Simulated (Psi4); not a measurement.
# C2H3BeN (BeMe(CN)): PBE0/6-31G(d) (spherical functions, sweep point 7)

What is the vertical electron affinity of C2H3BeN (BeMe(CN)) at PBE0/6-31G* (spherical functions, sweep point 7)? 

The calculation is run with Psi4 1.11.

4 further runs of the same task are left out: 4 set aside as unsound or not needed.

### 1 The system as given

C2H3BeN: 7 atoms, total charge 0, spin state singlet. SMILES: `[CH3][Be][C]#N`. The shape comes from GFN2-xTB, which is rough for such elements, and wasn't checked as a minimum.

Bond lengths: Be1–C2 1.714 Å, Be1–C6 1.687 Å, C6–N7 1.150 Å, C2–H3 1.091 Å, C2–H4 1.091 Å, C2–H5 1.092 Å. Angles: C2–Be1–C6 179.1°, Be1–C6–N7 179.4°, Be1–C2–H3 114.6°, Be1–C2–H4 114.0°, Be1–C2–H5 114.0°, H3–C2–H4 104.3°, H3–C2–H5 104.4°, H4–C2–H5 104.3°.

### 2 The energy at PBE0/6-31G(d) (spherical functions, sweep point 7)

job.in reads:

```
memory 1.6 GB

molecule m {
  Be     0.009220     0.016580    -0.524630
  C     -0.000450    -0.010350     1.189130
  H      0.745870     0.633240     1.657160
  H      0.185750    -0.996460     1.618410
  H     -0.946920     0.303530     1.633210
  C      0.001310     0.021390    -2.211620
  N      0.005220     0.032070    -3.361650
  symmetry c1
}

set {
  basis 6-31G*
  reference rks
  puream true
  scf_type pk
  dft_radial_points 150
  dft_spherical_points 974
}

result, w = energy('pbe0', return_wfn=True)
print_variables()
```

On the command line:

```
$ psi4 -n 1 job.in job.out
```

job.out:

```text
[...]
  Running in c1 symmetry.
[...]
  Nuclear repulsion =   66.865078748112495
[...]
  Multiplicity = 1
[...]
  Nalpha       = 13
  Nbeta        = 13
[...]
    Number of basis functions: 62
[...]
   @RKS iter   1:  -147.03557294566369   -6.97927e-01   1.17508e-02 DIIS/ADIIS
[...]
   @RKS iter   8:  -147.31947789098567   -6.78644e-08   6.95813e-07 DIIS
[...]
    Orbital Energies [Eh]
    ---------------------
    Doubly Occupied:
       1A    -14.401444     2A    -10.241186     3A    -10.205767
       4A     -4.081071     5A     -0.925764     6A     -0.708149
       7A     -0.500128     8A     -0.408513     9A     -0.408348
      10A     -0.367272    11A     -0.355899    12A     -0.355898
      13A     -0.336760
[...]
  @RKS Final Energy:  -147.31947789098567
   => Energetics <=
    Nuclear Repulsion Energy =             66.8650787481124951
    One-Electron Energy =                -330.0976832769884481
    Two-Electron Energy =                 132.2383590011795320
    DFT Exchange-Correlation Energy =     -16.3252323632892136
    Empirical Dispersion Energy =           0.0000000000000000
    VV10 Nonlocal Energy =                  0.0000000000000000
    Total Energy =                       -147.3194778909856666
[...]
 Multipole Moments:
 ------------------------------------------------------------------------------------
     Multipole            Electronic (a.u.)      Nuclear  (a.u.)        Total (a.u.)
 ------------------------------------------------------------------------------------
 L = 1.  Multiply by 2.5417464519 to convert [e a0] to [Debye]
 Dipole X            :          0.0346633           -0.0287716            0.0058917
 Dipole Y            :          0.0949805           -0.0967506           -0.0017701
 Dipole Z            :         -5.9699811            7.3029374            1.3329563
 Magnitude           :                                                    1.3329705
[...]
```

Wall time 20 s (1 thread of Intel Xeon Platinum 8488C (Sapphire Rapids), shared host); peak memory 0.99 GiB.

### 3 The doublet anion

input.in reads:

```
memory 1600 mb

molecule m {
  -1 2
  Be     0.009220     0.016580    -0.524630
  C     -0.000450    -0.010350     1.189130
  H      0.745870     0.633240     1.657160
  H      0.185750    -0.996460     1.618410
  H     -0.946920     0.303530     1.633210
  C      0.001310     0.021390    -2.211620
  N      0.005220     0.032070    -3.361650
  units angstrom
  symmetry c1
}

set globals {
  reference            uks
  puream               true
  scf_type             pk
  dft_radial_points    150
  dft_spherical_points 974
  maxiter              150
}

e_tot = energy('pbe0/6-31G*')
```

On the command line:

```
$ psi4 input.in input.out -n 1
```

input.out:

```text
[...]
  Running in c1 symmetry.
[...]
  Nuclear repulsion =   66.865078748112495
[...]
  Multiplicity = 2
[...]
  Nalpha       = 14
  Nbeta        = 13
[...]
    Number of basis functions: 62
[...]
   @UKS iter   1:  -146.83101128963946   -4.93366e-01   1.40877e-02 ADIIS/DIIS
[...]
   @UKS iter  11:  -147.29357506132720   -8.04895e-08   6.91054e-07 DIIS
[...]
   @S^2 Observed:                7.566396652E-01
[...]
    Orbital Energies [Eh]
    ---------------------
    Alpha Occupied:
       1A    -14.149708     2A    -10.010614     3A    -10.007578
       4A     -3.793208     5A     -0.689895     6A     -0.513246
       7A     -0.254798     8A     -0.218457     9A     -0.216500
      10A     -0.142512    11A     -0.133074    12A     -0.125600
      13A     -0.118647    14A      0.100681
    Alpha Virtual:
      15A      0.175805    16A      0.238970    17A      0.316458
      18A      0.326395    19A      0.326597    20A      0.348087
      21A      0.348830    22A      0.405511    23A      0.524953
      24A      0.542078    25A      0.564706    26A      0.677189
[...]
  @UKS Final Energy:  -147.29357506132720
   => Energetics <=
    Nuclear Repulsion Energy =             66.8650787481124951
    One-Electron Energy =                -335.9190631924003583
    Two-Electron Energy =                 138.2854504490503587
    DFT Exchange-Correlation Energy =     -16.5250410660897309
    Empirical Dispersion Energy =           0.0000000000000000
    VV10 Nonlocal Energy =                  0.0000000000000000
    Total Energy =                       -147.2935750613272035
[...]
 Multipole Moments:
 ------------------------------------------------------------------------------------
     Multipole            Electronic (a.u.)      Nuclear  (a.u.)        Total (a.u.)
 ------------------------------------------------------------------------------------
 L = 1.  Multiply by 2.5417464519 to convert [e a0] to [Debye]
 Dipole X            :          0.0043623           -0.0287716           -0.0244093
 Dipole Y            :          0.0719288           -0.0967506           -0.0248218
 Dipole Z            :         -6.3108641            7.3029374            0.9920733
 Magnitude           :                                                    0.9926839
[...]
```

It took 33 s on 1 thread of Intel Xeon Platinum 8488C (Sapphire Rapids), shared host; peak memory 0.99 GiB.

### 4 What came out

Level: PBE0/6-31G* (spherical functions, sweep point 7).

| quantity | value |
| --- | --- |
| singlet C2H3BeN: total energy | -147.31948 Eh |
| singlet C2H3BeN: dipole moment | 3.39 D |
| singlet C2H3BeN: HOMO energy | -9.16 eV |
| singlet C2H3BeN: LUMO energy | -1.20 eV |
| singlet C2H3BeN: HOMO–LUMO gap | 7.96 eV |
| doublet anion: total energy | -147.29358 Eh |
| doublet anion: HOMO energy (highest over α and β) | 2.74 eV |
| doublet anion: LUMO energy (lowest over α and β) | 4.78 eV |
| doublet anion: ⟨S²⟩ | 0.757 |
| vertical electron affinity (to the doublet anion) | -0.705 eV |

In words: The anion lies 0.70 eV (68.0 kJ/mol) above the neutral: the electron isn't bound at this level, and such a value depends on the basis. Without diffuse functions anions come out too high. The HOMO (doublet anion) lies at positive energy, 2.74 eV; only total energies tell whether the electron is bound.
